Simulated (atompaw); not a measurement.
# A PAW (atompaw) potential for platinum, from input to tests

Task: generate the file, and judge it by its logarithmic derivatives, its ghosts and its cutoff.

Method: atompaw 4.2.0.5, PBEsol, scalar-relativistic.

### 1 Settings

Typed settings, in words:

* element: platinum (Pt, Z = 78)
* type: PAW
* frozen core: [Xe] 4f14
* valence charge: 10
* reference configuration: 5d9 6s0 6p1
* partial waves: 6s (bound, empty): rc 2.70 bohr; 6s channel at 1.1 Ry: rc 3.00 bohr; 6p (bound): rc 3.00 bohr; 6p channel at 1.75 Ry: rc 3.00 bohr; 5d (bound): rc 3.00 bohr; 5d channel at 3.65 Ry: rc 2.50 bohr
* local potential: troulliermartins scheme with l = 3 at 0 Ry, radius 2.05 bohr
* core correction: smooth core density matched at 1.90 bohr
* augmentation charge: besselshape compensation charge, radius 2.65 bohr; PAW radius 3.00 bohr; waves and projectors: custom rrkj vanderbiltortho

An earlier all-electron run gives the scale for the radii.

All-electron outer shells of the reference configuration (PBEsol, scalar-relativistic, ld1.x):

```json
{"shell": "4f", "level (eV)": "-72.17", "outermost node (bohr)": "–", "outermost maximum (bohr)": "0.38"}
{"shell": "5p", "level (eV)": "-58.12", "outermost node (bohr)": "0.53", "outermost maximum (bohr)": "0.98"}
{"shell": "5d", "level (eV)": "-8.14", "outermost node (bohr)": "0.57", "outermost maximum (bohr)": "1.26"}
{"shell": "6s", "level (eV)": "-7.17", "outermost node (bohr)": "1.14", "outermost maximum (bohr)": "2.32"}
{"shell": "6p", "level (eV)": "-1.82", "outermost node (bohr)": "1.36", "outermost maximum (bohr)": "3.42"}
```

### 2 The generation run

Contents of Pt.input:

```
Pt 78
GGA-PBESOL scalarrelativistic loggrid 2001 logderivrange -3 5 201
6 6 5 4 0 0
6 0 0
6 1 1
5 2 9
0 0 0
c
c
c
c
c
v
c
c
c
c
v
c
c
v
c
2
3.00 2.65 2.05 1.90
y
1.1
n
y
1.75
n
y
3.65
n
custom rrkj vanderbiltortho besselshape
3 0 troulliermartins
2.70
3.00
3.00
3.00
3.00
2.50
PWSCFOUT
UPFDX 0.0125d0 UPFXMIN -7.d0 UPFZMESH 78.d0
END
```

Launch:

```sh
atompaw < Pt.input > Pt.log
```

The output, the file Pt (summary file):

```text
 Completed calculations for Pt (AE)

 Exchange-correlation type: GGA, Perdew-Burke-Ernzerhof modified (PBEsol)

 Radial integration grid is logarithmic 
 r0 =   8.7953405E-05 h =   6.8603656E-03   n =      2001 rmax =   8.0000000E+01

 Scalar relativistic calculation

 AEatom converged in  32 iterations
   nz     =  78.00
   delta  =       2.415183380252E-13

 All Electron Orbital energies:         
  n  l      occupancy      energy
  1  0      2.0000000E+00 -5.7632790E+03
  2  0      2.0000000E+00 -1.0125895E+03
  3  0      2.0000000E+00 -2.3794923E+02
  4  0      2.0000000E+00 -5.1223639E+01
  5  0      2.0000000E+00 -7.6392182E+00
  6  0      0.0000000E+00 -5.2722909E-01
  2  1      6.0000000E+00 -8.7757069E+02
  3  1      6.0000000E+00 -1.9863952E+02
  4  1      6.0000000E+00 -3.8333446E+01
  5  1      6.0000000E+00 -4.2718275E+00
  6  1      1.0000000E+00 -1.3409995E-01
  3  2      1.0000000E+01 -1.5602529E+02
  4  2      1.0000000E+01 -2.2689500E+01
  5  2      9.0000000E+00 -5.9833842E-01
  4  3      1.4000000E+01 -5.3041686E+00

 Total energy
   Total                    :   -36816.35291379320552

 ---
 Completed calculations for Pt (SC)

 Exchange-correlation type: GGA, Perdew-Burke-Ernzerhof modified (PBEsol)

 Radial integration grid is logarithmic 
 r0 =   8.7953405E-05 h =   6.8603656E-03   n =      2001 rmax =   8.0000000E+01

 Scalar relativistic calculation

 SCatom converged in   5 iterations
   nz     =  78.00
   delta  =       4.426231640471E-15

 Valence Electron Orbital energies:         
  n  l      occupancy      energy
   6  0      0.0000000E+00 -5.2722909E-01
   6  1      1.0000000E+00 -1.3409996E-01
   5  2      9.0000000E+00 -5.9833843E-01

 Total energy
   Total                    :   -36816.35291384232551
   Valence                  :     -736.16334216959251

 PAW parameters: 
       lmax =            2
         rc =    3.0124201792724921     
        irc =         1523
   rc_shape =    2.6624676599279287     
    rc_vloc =    2.0514557325972071     
    rc_core =    1.9023353687724733     
   Vloc: Norm-conserving Troullier-Martins with l= 3;e=   0.0000E+00
   Projector type: RRKJ pseudization + Vanderbilt ortho.
   Bessel compensation charge shape zeroed at   2.6625E+00

 Number of basis functions     6
 No.   n  nodes  l      Energy         Cp coeff         Occ
  1    6    5    0   -0.5272291E+00  0.3245624E+02  0.0000000E+00
  2  999    6    0    0.1100000E+01  0.1435917E+01  0.0000000E+00
  3    6    4    1   -0.1341000E+00  0.7101141E+02  0.1000000E+01
  4  999    5    1    0.1750000E+01  0.4890423E-02  0.0000000E+00
  5    5    2    2   -0.5983384E+00  0.2973826E+01  0.9000000E+01
  6  999    3    2    0.3650000E+01 -0.3525885E-01  0.0000000E+00

 Eigenvalues of overlap operator (in the basis of projectors):
    1        4.88367255E-04
    2        3.02102027E-02
    3        1.06331615E-01
    4        1.19346564E+01
    5        2.88068712E+01
    6        4.67048288E+02

 Orbital leakage outside PAW augmentation regions
   orb  is_core?  %out_of_sphere
   1 0    T           0.00
   2 0    T           0.00
   3 0    T           0.00
   4 0    T           0.00
   5 0    T           0.00
   6 0    F          37.08
   2 1    T           0.00
   3 1    T           0.00
   4 1    T           0.00
   5 1    T           0.05
   6 1    F          78.08
   3 2    T           0.00
   4 2    T           0.00
   5 2    F           5.68
   4 3    T           0.00

 Summary of PAW energies
   Total valence energy     :   -736.15879747259328
   Smooth energy            :      6.05126417570060
   One center               :   -742.21006164829384
   Smooth kinetic           :      8.81371959536266
   Vloc energy              :     -1.73642908120620
   Smooth exch-corr         :     -5.64010717596542
   One-center xc            :   -692.25986705662297
```

Wall time 17 s (1 thread of Intel Xeon Platinum 8259CL at 2.50GHz, shared host).

All-electron and pseudo partial waves u(r) = r·R(r), from the program's wave files:

| r (bohr) | 6p AE | 6p PS | 5d AE | 5d PS |
| --- | --- | --- | --- | --- |
| 0.115 | -0.0712 | 0.0019 | 0.2632 | 0.0004 |
| 0.231 | 0.0276 | 0.0075 | -0.1467 | 0.0034 |
| 0.346 | 0.1177 | 0.0167 | -0.3966 | 0.0111 |
| 0.462 | 0.0514 | 0.0294 | -0.2722 | 0.0255 |
| 0.577 | -0.0615 | 0.0451 | 0.0094 | 0.0477 |
| 0.692 | -0.1487 | 0.0636 | 0.2957 | 0.0780 |
| 0.808 | -0.1902 | 0.0848 | 0.5270 | 0.1167 |
| 0.923 | -0.1895 | 0.1078 | 0.6864 | 0.1618 |
| 1.038 | -0.1584 | 0.1325 | 0.7836 | 0.2120 |
| 1.154 | -0.1080 | 0.1586 | 0.8320 | 0.2655 |
| 1.269 | -0.0482 | 0.1852 | 0.8444 | 0.3186 |
| 1.385 | 0.0156 | 0.2125 | 0.8321 | 0.3695 |
| 1.500 | 0.0782 | 0.2396 | 0.8039 | 0.4148 |
| 1.615 | 0.1376 | 0.2662 | 0.7661 | 0.4525 |
| 1.731 | 0.1929 | 0.2925 | 0.7224 | 0.4813 |
| 1.846 | 0.2426 | 0.3176 | 0.6765 | 0.4994 |
| 1.962 | 0.2872 | 0.3418 | 0.6298 | 0.5069 |
| 2.077 | 0.3260 | 0.3644 | 0.5842 | 0.5039 |
| 2.192 | 0.3598 | 0.3856 | 0.5403 | 0.4918 |
| 2.308 | 0.3891 | 0.4053 | 0.4981 | 0.4717 |
| 2.423 | 0.4137 | 0.4232 | 0.4586 | 0.4461 |
| 2.538 | 0.4344 | 0.4393 | 0.4217 | 0.4168 |
| 2.654 | 0.4515 | 0.4536 | 0.3870 | 0.3857 |
| 2.769 | 0.4652 | 0.4658 | 0.3551 | 0.3550 |
| 2.885 | 0.4761 | 0.4761 | 0.3254 | 0.3254 |
| 3.000 | 0.4842 | 0.4842 | 0.2982 | 0.2982 |

### 3 Does it scatter like the atom?

Taken from the files of the generation run. The phase is arctan(r·u′/u) with u = r·R, unwrapped, with energies in Ry. A pole is an energy at which the radial function vanishes at the test radius. The pseudo phase is shifted by a multiple of π to meet the all-electron one at the reference energy. Levels narrower than the energy grid can be missing from the poles. The last column is the largest difference on the grid between −1 and +1 Ry.

| channel | radius (bohr) | reference (Ry) | poles AE | poles PS | window around the reference with phases within 0.05 rad (Ry) | largest difference near zero (rad) |
| --- | --- | --- | --- | --- | --- | --- |
| s | 3.01 | -0.53 | 0.52 | 0.52 | below 3.2 | 0.000 |
| p | 3.01 | -0.13 | 1.80 | 1.22, 1.80 | below 1.2 | 0.002 |
| d | 3.01 | -0.60 | -0.42, 4.06 | -0.42, 4.06 | below 1.0 | 0.034 |

Phases (rad) along the scan:

| E (Ry) | d AE | d PS | s AE | s PS |
| --- | --- | --- | --- | --- |
| -3.00 | 1.377 | 1.379 | 1.343 | 1.343 |
| -2.52 | 1.357 | 1.360 | 1.309 | 1.310 |
| -2.04 | 1.329 | 1.333 | 1.256 | 1.256 |
| -1.56 | 1.282 | 1.287 | 1.152 | 1.152 |
| -1.08 | 1.154 | 1.163 | 0.847 | 0.847 |
| -0.60 | -1.151 | -1.151 | -0.554 | -0.554 |
| -0.12 | -1.745 | -1.737 | -1.347 | -1.347 |
| 0.36 | -1.884 | -1.868 | -1.536 | -1.536 |
| 0.84 | -2.073 | -2.039 | -1.628 | -1.628 |
| 1.32 | -2.580 | -2.478 | -1.699 | -1.699 |
| 1.80 | -3.787 | -3.685 | -1.775 | -1.775 |
| 2.28 | -4.344 | -4.325 | -1.887 | -1.888 |
| 2.76 | -4.530 | -4.526 | -2.126 | -2.133 |
| 3.24 | -4.622 | -4.622 | -2.917 | -2.977 |
| 3.72 | -4.681 | -4.681 | -4.040 | -4.090 |
| 4.20 | -4.725 | -4.724 | -4.390 | -4.418 |
| 4.68 | -4.764 | -4.761 | -4.523 | -4.545 |

### 4 Cutoff and ghost test in a Bessel basis

This step uses the generator's waves and projectors in a separate script. Basis: spherical Bessel functions vanishing at 20 bohr, q² up to the cutoff; potential fixed at the reference.

All-electron valence levels (Ry): 6s -0.5272, 6p -0.1341, 5d -0.5983. The lowest levels of each channel (Ry) by cutoff; the last column sums, over occupied levels, occupation times the distance from the level at 400 Ry. A positive value at high cutoff is not a bound level.

| cutoff (Ry) | s #1 | s #2 | p #1 | d #1 | f #1 | Σ f·Δε (mRy) |
| --- | --- | --- | --- | --- | --- | --- |
| 8 | -0.5272 | -0.0316 | -0.1341 | -0.5809 | 0.0885 | 157.1 |
| 10 | -0.8845 | -0.5272 | -0.1341 | -0.5967 | 0.0885 | 14.5 |
| 12 | -2.3932 | -0.5272 | -0.1341 | -0.5981 | 0.0885 | 2.5 |
| 15 | -3.4018 | -0.5272 | -0.1341 | -0.5981 | 0.0885 | 2.2 |
| 18 | -4.1880 | -0.5272 | -0.1341 | -0.5983 | 0.0885 | 0.4 |
| 21 | -4.4172 | -0.5272 | -0.1341 | -0.5983 | 0.0885 | 0.2 |
| 25 | -4.5254 | -0.5272 | -0.1341 | -0.5983 | 0.0885 | 0.2 |
| 400 | -4.5992 | -0.5272 | -0.1341 | -0.5983 | 0.0885 | 0.0 |

The sum stays within 10 mRy from 12 Ry and within 1 mRy from 18 Ry. The sum leaves out empty levels, which can need more. Ghost test: ghost state, bound below the all-electron valence or empty levels of the same l: s at -62.6 eV.

### 5 Outcome

| quantity | value |
| --- | --- |
| cutoffs for 10 and 1 mRy, occupied levels | 12 Ry and 18 Ry |
| bound ghosts | s at -62.58 eV |
| largest phase difference near zero energy, channels read | 0.034 rad |
| lowest eigenvalue of the overlap (Bessel basis) | 0.190 (s) |
| share of valence orbitals outside the PAW sphere | 6s 37 %, 6p 78 %, 5d 6 % |
| UPF file | written |

What this shows: It has a bound ghost (s), a state that the atom doesn't have, and that rules the file out. The potential is soft on the atom at that tolerance: the looser tolerance needs 12 Ry. The slowest occupied level is 5d: taken alone it needs 12 Ry to come within 1 mRy, against 6 Ry or less for 6p. Near zero energy the largest phase difference among the channels read is 0.03 rad, in the d channel. The pseudo curves have a pole with no partner nearby in the atom's: p at 1.22 Ry. At positive energy that is a spurious or a displaced resonance. These are tests on the free atom; a crystal test is still owed.
